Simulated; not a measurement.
# Sn3GeO4: the cell at several levels of theory, part 2 of 2

The system is Sn3GeO4, litharge host, a generated structure that needn't be the ground state.

Plane waves. Earlier steps stand in the parts before.

## Step 3: Relaxation with r2SCAN+rVV10

The cell of step 2 is the starting point.

The input, input.yaml:

```yaml
crystal:
  lattice:
    - [3.881241352, 0.0, 0.0]
    - [0.0, 7.3463822246, 0.0]
    - [0.0, 0.0, 4.6753352162]
  atoms:
    - { symbol: Ge, position: [0.5, 0.0, 0.7795699222] }
    - { symbol: Sn, position: [0.0, 0.2434376346, 0.2477291109] }
    - { symbol: O, position: [0.5, 0.2378169953, 0.0044809946] }
    - { symbol: O, position: [0.0, 0.0, -0.0284804376] }
    - { symbol: Sn, position: [0.5, 0.5, 0.7500200245] }
    - { symbol: Sn, position: [0.0, 0.7565623654, 0.2477291109] }
    - { symbol: O, position: [0.5, 0.7621830047, 0.0044809946] }
    - { symbol: O, position: [0.0, 0.5, -0.0055297201] }
kpoints:
  mp_grid: { grid: [6, 4, 6] }
hamiltonian:
  xc: r2scan
  dispersion: rvv10
scf:
  occupations: { method: fermi_dirac, width: 0.02 }
relax:
  f_tol: 0.005
  cell: {}
output:
  write_density: true
  write_potential: true
  elf: true
  volumetric_format: npy
```

Run with:

```console
dft run input.yaml --threads 2 --pin off --max-ram 29491MiB --backend cpu --events-out ev --progress --plain --runs-dir out
```

Output:

```text
Engine: dft, x86_64-unknown-linux-gnu
Pseudopotentials: kind: paw
Pseudopotential: Ge, paw, valence charge 14, recommended cutoff 500 eV (meta_gga), Ge.paw
Pseudopotential: Sn, paw, valence charge 14, recommended cutoff 500 eV (meta_gga), Sn.paw
Pseudopotential: O, paw, valence charge 6, recommended cutoff 500 eV (meta_gga), O.paw
Functional definition: r2SCAN+rVV10
  parameter k0 = 0.174
  parameter k1 = 0.065
  parameter a1 = 4.9479
  exchange = r2scan_x(k0 = k0, k1 = k1, a1 = a1)
  correlation = r2scan_c + rvv10(11.95, 0.0093)
Crystal: 8 atoms, lattice volume = 133.308 Å³
Basis set: ecut = 500 eV, 3389 PW (Γ), exchange–correlation on 128×240×160 points (64 copies of the dense FFT grid, shifted against one another)
Bands: 48, of which v1, the nominal top of the filled ones, is band 40 counted from 1 (39 counted from 0)
Symmetry: 4 space group operations
Space group: Pmm2 (ITA 25), of the structure as read, at distance tolerance 5.1e-5 Å
k-points: 48 of 144 (time reversal used)
Non-local potential: Ge, projectors of the file, l = 0: 2, l = 1: 2, l = 2: 3, l = 3: 1
Non-local potential: Sn, projectors of the file, l = 0: 2, l = 1: 2, l = 2: 2, l = 3: 2
Non-local potential: O, projectors of the file, l = 0: 2, l = 1: 2, l = 2: 1
PAW form: soft (Blöchl's): semilocal exchange-correlation on the pseudo side does not see the compensation charge
rVV10 density: all electrons in the spheres
PAW frozen core: Ge, regenerated for the run's functional (the file was generated under x = pbe(κ = 0.804, μ = 0.2195149727645171), c = pbe(β = 0.06672455060314922))
PAW frozen core: Sn, regenerated for the run's functional (the file was generated under x = pbe(κ = 0.804, μ = 0.2195149727645171), c = pbe(β = 0.06672455060314922))
PAW frozen core: O, regenerated for the run's functional (the file was generated under x = pbe(κ = 0.804, μ = 0.2195149727645171), c = pbe(β = 0.06672455060314922))
PAW one-centre angular grid: Ge, 590 points (default); XC on 160 Gauss nodes
PAW one-centre angular grid: Sn, 590 points (default); XC on 249 of its mesh's 2787 points in the sphere
PAW one-centre angular grid: O, 302 points (default); XC on 160 Gauss nodes
Initial density: superposition of atomic densities (neutral atoms: chi_scale 0, normalization atom), corrected by the library's trained network
Initial wavefunctions: pseudopotential atomic-orbital guess
Functional: x = r2scan, c = r2scan + rvv10(b = 11.95, C = 0.0093); τ floored in thin density (d = 2e-4 eV/Å³)
SCF iter   1: F=—  HF=-24684.834586 eV  |F-HF|=—  |Δ(HF+E_count)|=         —  Δρ=7.23e-3  dr2=5.18e-2  dr2_τ=1.92e-1  ethr=1.77e-3  ⟨swp⟩=6.3  Hψ=9754  notcnv=0
preconditioner: auto → Resta (q_TF=auto, 2.506 Å⁻¹)  ε∞=3.2  [insulator: Δε(μ)=0.299 eV  Ē_g=19.509 eV  σ=0.020 eV  W_gap=1.00  n_scr=36 (ndim 8)  ℏωp=28.8 eV  f_vac=0.015  D(μ)=0.00/eV (n_scr^D=0)  ε∞_Penn≈3.2]
SCF iter   2: F=—  HF=-24684.994443 eV  |F-HF|=—  |Δ(HF+E_count)|=   1.60e-1  Δρ=4.64e-3  dr2=2.14e-2  dr2_τ=5.95e-4  ethr=6.48e-5  ⟨swp⟩=2.9  Hψ=5026  notcnv=0  defer=137
SCF iter   3: F=—  HF=-24684.996907 eV  |F-HF|=—  |Δ(HF+E_count)|=   2.46e-3  Δρ=2.97e-3  dr2=9.18e-3  dr2_τ=1.14e-3  ethr=2.68e-5  ⟨swp⟩=2.0  Hψ=4335  notcnv=0  defer=137
SCF iter   4: F=—  HF=-24684.994278 eV  |F-HF|=—  |Δ(HF+E_count)|=   2.63e-3  Δρ=4.34e-4  dr2=1.94e-4  dr2_τ=4.90e-5  ethr=1.15e-5  ⟨swp⟩=2.0  Hψ=4334  notcnv=0  defer=137
SCF iter   5: F=—  HF=-24684.994336 eV  |F-HF|=—  |Δ(HF+E_count)|=   5.79e-5  Δρ=2.46e-4  dr2=6.86e-5  dr2_τ=8.99e-6  ethr=2.42e-7  ⟨swp⟩=2.0  Hψ=4087  notcnv=0  defer=137
SCF iter   6: F=—  HF=-24684.994340 eV  |F-HF|=—  |Δ(HF+E_count)|=   3.95e-6  Δρ=1.04e-4  dr2=1.42e-5  dr2_τ=1.21e-6  ethr=8.57e-8  ⟨swp⟩=2.0  Hψ=4091  notcnv=0  defer=137
SCF iter   7: F=—  HF=-24684.994345 eV  |F-HF|=—  |Δ(HF+E_count)|=   5.03e-6  Δρ=3.51e-5  dr2=1.58e-6  dr2_τ=1.04e-7  ethr=1.77e-8  ⟨swp⟩=2.0  Hψ=2949  notcnv=0  defer=137
SCF iter   8: F=—  HF=-24684.994346 eV  |F-HF|=—  |Δ(HF+E_count)|=   4.30e-7  Δρ=8.57e-6  dr2=1.00e-7  dr2_τ=7.99e-9  ethr=1.25e-10  ⟨swp⟩=8.3  Hψ=15883  notcnv=0
SCF iter   9: F=-24684.994346 eV  HF=-24684.994346 eV  |F-HF|=3.86e-8  |Δ(HF+E_count)|=   4.73e-8  Δρ=6.58e-6  dr2=5.15e-8  dr2_τ=6.03e-9  ethr=1.25e-10  ⟨swp⟩=9.5  Hψ=14060  notcnv=0
SCF 1 converged in 9 iterations: F = -24684.994346 eV  dr2 = 5.15e-8
relax step   1: F+E_penalty+E_count = -24684.99434564 eV  Δ(F+E_penalty+E_count) = +0.000e0 eV  max|allowed force component| = 5.153e-1 eV/Å  Δτ_max = 0.0000 Å  P = -3.302 GPa  Ω = 133.308 Å³  (9 SCF iters, dr2 threshold 1.00e-7 eV, accepted)
[... from here on, the SCF cycles and remarks between the steps are left out ...]
relax step   2: F+E_penalty+E_count = -24685.03721622 eV  Δ(F+E_penalty+E_count) = -4.287e-2 eV  max|allowed force component| = 2.682e-1 eV/Å  Δτ_max = 0.0323 Å  P = +0.076 GPa  Ω = 131.709 Å³  energy of the carried Pulay correction = +5.022e-4 eV  (7 SCF iters, dr2 threshold 8.00e-7 eV, accepted)
relax step   3: F+E_penalty+E_count = -24685.04179219 eV  Δ(F+E_penalty+E_count) = -4.576e-3 eV  max|allowed force component| = 1.576e-1 eV/Å  Δτ_max = 0.0353 Å  P = +0.275 GPa  Ω = 129.185 Å³  energy of the carried Pulay correction = +1.307e-3 eV  (7 SCF iters, dr2 threshold 8.00e-7 eV, accepted)
relax step   4: F+E_penalty+E_count = -24685.04438981 eV  Δ(F+E_penalty+E_count) = -2.598e-3 eV  max|allowed force component| = 5.325e-2 eV/Å  Δτ_max = 0.0122 Å  P = -0.074 GPa  Ω = 130.538 Å³  energy of the carried Pulay correction = +8.737e-4 eV  (6 SCF iters, dr2 threshold 8.00e-7 eV, accepted)
relax step   5: F+E_penalty+E_count = -24685.04461567 eV  Δ(F+E_penalty+E_count) = -2.259e-4 eV  max|allowed force component| = 3.060e-2 eV/Å  Δτ_max = 0.0017 Å  P = -0.033 GPa  Ω = 130.542 Å³  energy of the carried Pulay correction = +8.727e-4 eV  (4 SCF iters, dr2 threshold 1.77e-7 eV, accepted)
relax step   6: F+E_penalty+E_count = -24685.04486128 eV  Δ(F+E_penalty+E_count) = -2.456e-4 eV  max|allowed force component| = 3.850e-3 eV/Å  Δτ_max = 0.0043 Å  P = +0.001 GPa  Ω = 130.501 Å³  energy of the carried Pulay correction = +8.856e-4 eV  (6 SCF iters, dr2 threshold 5.85e-8 eV, accepted)
relax step   7: F+E_penalty+E_count = -24685.04494350 eV  Δ(F+E_penalty+E_count) = -8.222e-5 eV  max|allowed force component| = 7.773e-3 eV/Å  Δτ_max = 0.0029 Å  P = +0.022 GPa  Ω = 130.366 Å³  energy of the carried Pulay correction = +9.288e-4 eV  (7 SCF iters, dr2 threshold 9.96e-9 eV, accepted)
relax step   8: F+E_penalty+E_count = -24685.04496280 eV  Δ(F+E_penalty+E_count) = -1.931e-5 eV  max|allowed force component| = 5.990e-3 eV/Å  Δτ_max = 0.0009 Å  P = +0.009 GPa  Ω = 130.432 Å³  energy of the carried Pulay correction = +9.077e-4 eV  (5 SCF iters, dr2 threshold 1.07e-8 eV, accepted)
relax step   9: F+E_penalty+E_count = -24685.04497409 eV  Δ(F+E_penalty+E_count) = -1.128e-5 eV  max|allowed force component| = 1.726e-3 eV/Å  Δτ_max = 0.0025 Å  P = +0.005 GPa  Ω = 130.503 Å³  energy of the carried Pulay correction = +8.850e-4 eV  (7 SCF iters, dr2 threshold 2.24e-9 eV, accepted)
relax step  10: F+E_penalty+E_count = -24685.04404837 eV  Δ(F+E_penalty+E_count) = +9.257e-4 eV  max|allowed force component| = 1.902e-3 eV/Å  Δτ_max = 0.0000 Å  P = +0.009 GPa  Ω = 130.503 Å³  stress off target by 1.33e-2 GPa  SCF on the basis re-selected at this cell (its energy is not comparable with the rows above)  (5 SCF iters)
basis re-selected at this cell: Δ(F+E_penalty+E_count) = +9.257e-4 eV, ΔP = +0.004 GPa vs the last step (what re-selecting the basis moved, of the pressure what is left beyond the Pulay correction that the steps carried, after the strain that the cell walked since its last selection, with what the two solves' SCF thresholds leave and, on support functions, any second-order correction that the steps lacked; it is no measure of the basis error at this ecutwfc). This SCF's stress stands 1.33e-2 GPa from its target on what of the cell is left free (relax.cell.stress_tol is 5.00e-2 GPa) and its largest allowed force component is 1.90e-3 eV/Å (relax.f_tol is 5.00e-3 eV/Å): within both
SCF converged after 5 iterations
Free energy (F): -24685.044048 eV
Harris-Foulkes:  -24685.044048 eV  (|F-HF|=1.46e-11)
Internal energy: -24685.044038 eV  (E = F + TS)
E sigma→0 (E₀):  -24685.044043 eV
Entropy (-TS):   -0.000010 eV (-0.001 meV/atom)
Fermi energy:    10.121847 eV
--- Per-component energies (eV) ---
  E_band       = -458.207878
  E_kinetic    = 1376.645513
  E_local      = -6682.390843  (includes V_loc(G=0)·N_el)
  E_nonlocal   = 510.362127
  E_hartree    = 3324.817465
  E_xc         = -1479.385290
  E_vxc        = -801.720353  (∫ρ·V_xc dr)
  E_paw        = -15150.215170  (= ΣΔE_a)
  E_vpaw       = -1560.707012  (= ΣTr[D̂ρ^β])
  E_aug_tail   = 0.003044  (compensation charges beyond the density's cutoff)
  E_vtau       = 49.964677  (kinetic-family band-sum trace: ∫τ·v_τ [+ j·A + Jᵃ·Aᵃ] dr)
  E_ewald      = -6585.873315
  E_core_change = 0.992430  (= ΣΔE_core)
  E_smearing   = -0.000010  (= −TS)
  E_closure    = 0.000000  (closes the sum)
  Σ components = -24685.044048   (vs F -24685.044048, Δ=0.00e0)
--- Forces (eV/Å), atoms counted from 1 ---
  atom   1  Ge     0.00000000     0.00000000    -0.00055807
  atom   2  Sn    -0.00000000    -0.00066988     0.00087203
  atom   3  O     -0.00000000    -0.00041696    -0.00003478
  atom   4  O      0.00000000     0.00000000     0.00047511
  atom   5  Sn     0.00000000     0.00000000    -0.00190377
  atom   6  Sn    -0.00000000     0.00066988     0.00087203
  atom   7  O     -0.00000000     0.00041696    -0.00003478
  atom   8  O      0.00000000     0.00000000     0.00029465
  max |Σ_I F_I| component: 1.76e-5 eV/Å
--- Stress (GPa, compression-positive) ---
        0.013317      -0.000000       0.000000
       -0.000000       0.003632       0.000000
        0.000000       0.000000       0.009965
  P = ⅓ Tr σ = 0.0090 GPa (0.090 kbar)
--- Band table (eV; the first three rows and the last of 48) ---
  k-point 0: bands = ["-15.6694", "-15.5953", "-15.5731", "-15.5440", "-15.5125", "-12.9600", "-12.7165", "-12.6635", "-12.4341", "-12.4315", "-12.4119", "-12.3949", "-12.3903", "-12.3040", "-12.2739", "-12.2548", "-12.2543", "-12.2501", "-12.2430", "-12.1901", "-11.8166", "-10.2345", "-10.0100", "-8.9444", "1.3413", "2.0802", "2.2144", "2.7574", "2.8970", "3.3520", "4.3944", "4.4157", "4.4438", "4.6342", "6.0695", "6.3822", "6.5405", "7.0892", "7.2263", "9.9144", "12.6981", "13.0769", "13.7665", "14.5934", "14.8502", "15.6223", "15.8646", "16.2226"]
[... 3 lines left out ...]
--- Relaxed structure (9 steps of the walk, 9 accepted, 1 SCFs on fresh bases) ---
  F+E_penalty+E_count = -24685.04404837 eV   max|allowed force component| = 1.902e-3 eV/Å   (the final SCF, on the basis selected at the relaxed cell)
  cell:  # Å, volume = 130.5031 Å³
    - [3.8556928244177775, 5.188172104458388e-18, -1.755928144319917e-33]
    - [9.820130177351226e-18, 7.2178365324427025, 1.3484841291844283e-32]
    - [-2.1151873706656374e-33, 8.581932092440268e-33, 4.689337206362057]
  atoms:
    - { symbol: Ge, position: [0.5, 3.136141771682957e-20, 0.7835428346342759] }
    - { symbol: Sn, position: [-6.056983284395628e-20, 0.2440141000327884, 0.24444588980985107] }
    - { symbol: O, position: [0.5, 0.2375806330260578, 0.006075921818808568] }
    - { symbol: O, position: [1.9495532066571248e-33, 3.1361417716828937e-20, -0.028010681003453657] }
    - { symbol: Sn, position: [0.5, 0.5, 0.7517925185023995] }
    - { symbol: Sn, position: [6.056983284395568e-20, 0.7559858999672115, 0.24444588980985107] }
    - { symbol: O, position: [0.5, 0.7624193669739419, 0.006075921818808568] }
    - { symbol: O, position: [-1.9718374207608103e-34, 0.5, -0.008368295390541097] }
```

Wall time 5 min (2 threads of AMD EPYC 7R13 (Zen 3), shared host); peak memory 1 GiB.

Step by step:

```csv
step,energy change (meV/atom),largest force (eV/Å),pressure (GPa),volume (Å³/atom)
1,0.0,0.5153,-3.30,16.664
2,-5.4,0.2682,0.08,16.464
3,-5.9,0.1576,0.27,16.148
4,-6.3,0.0532,-0.07,16.317
5,-6.3,0.0306,-0.03,16.318
6,-6.3,0.0039,0.00,16.313
7,-6.3,0.0078,0.02,16.296
8,-6.3,0.0060,0.01,16.304
9,-6.3,0.0017,0.01,16.313
10,-6.2,0.0019,0.01,16.313
```

Step 10 solves the same cell on a plane-wave basis chosen anew, so the energy can jump there without a move.

The table lists every geometry solved, with passes on a fresh basis, whose energies don't compare exactly with the rows above.

|  | before | after | change |
| --- | --- | --- | --- |
| a (Å) | 3.881 | 3.856 | -0.66 % |
| b (Å) | 7.346 | 7.218 | -1.75 % |
| c (Å) | 4.675 | 4.689 | +0.30 % |
| volume (Å³/atom) | 16.664 | 16.313 | -2.10 % |
| shortest distance (Å) | 2.039 | 2.007 | -1.56 % |
| space group | Pmm2 | Pmm2 | same |

Density in a lattice plane of the grid's cell (edges 7.22 and 4.69 Å, at 0.500 of the third edge), which holds Ge and O and Sn.

Ten even steps from ' ' (0.03 e/Å³) to '@' (42.28 e/Å³):
```
                                                
##::                  ......                  ::
@@==                  ::--::                  ==
                      ......                    
                                                
                                                
                                                
                                                
                                                
                                                
            ..                      ..          
          ......                  ......        
```
Columns run along the first of these edges and rows up along the second, over one cell in 24 and 12 even steps from the bottom left corner. Atoms in the plane (fractional): Ge at (0.00, 0.78), O at (0.24, 0.01), Sn at (0.50, 0.75), O at (0.76, 0.01).

ELF in the same plane.

Values, 8 rows by 12 columns:
```
0.06 0.25 0.71 0.81 0.53 0.21 0.13 0.21 0.53 0.81 0.71 0.25
0.07 0.27 0.22 0.22 0.18 0.15 0.00 0.15 0.18 0.22 0.22 0.27
0.56 0.65 0.39 0.05 0.37 0.38 0.16 0.38 0.37 0.05 0.39 0.65
0.91 0.78 0.14 0.04 0.31 0.66 0.60 0.66 0.31 0.04 0.14 0.78
0.26 0.09 0.04 0.04 0.05 0.27 0.57 0.27 0.05 0.04 0.04 0.09
0.01 0.04 0.20 0.31 0.12 0.03 0.02 0.03 0.12 0.31 0.20 0.04
0.04 0.24 0.77 0.81 0.65 0.10 0.03 0.10 0.65 0.81 0.77 0.24
0.15 0.35 0.79 0.31 0.79 0.16 0.14 0.16 0.79 0.31 0.79 0.35
```
Columns run along the first of these edges and rows up along the second, over one cell in 12 and 8 even steps from the bottom left corner. Atoms in the plane (fractional): Ge at (0.00, 0.78), O at (0.24, 0.01), Sn at (0.50, 0.75), O at (0.76, 0.01).

Both are smooth fields of the valence electrons: close to the nuclei they are not physical.

The highest ELF values outside the cores: 0.91 beside Ge, off the lines to its neighbours, 1.3 Å from Ge; 0.84 in the shell around O, 0.6 Å from O; 0.77 beside Sn, off the lines to its neighbours, 1.6 Å from Sn.

## Step 4: The cells side by side

This closing draws on all 2 parts.

| level | a (Å) | b (Å) | c (Å) | volume (Å³/atom) | space group | SCF geometries |
| --- | --- | --- | --- | --- | --- | --- |
| PBE-D3(BJ) | 3.881 | 7.346 | 4.675 | 16.664 | Pmm2 | 12 |
| r2SCAN+rVV10 | 3.856 | 7.218 | 4.689 | 16.313 | Pmm2 | 10 |

From the start to the first minimum the volume moved by -2.5 %. The volume runs from r2SCAN+rVV10 (least) to PBE-D3(BJ) (most), a spread of 2.1 %, or 0.7 % in length if all axes shared it alike.
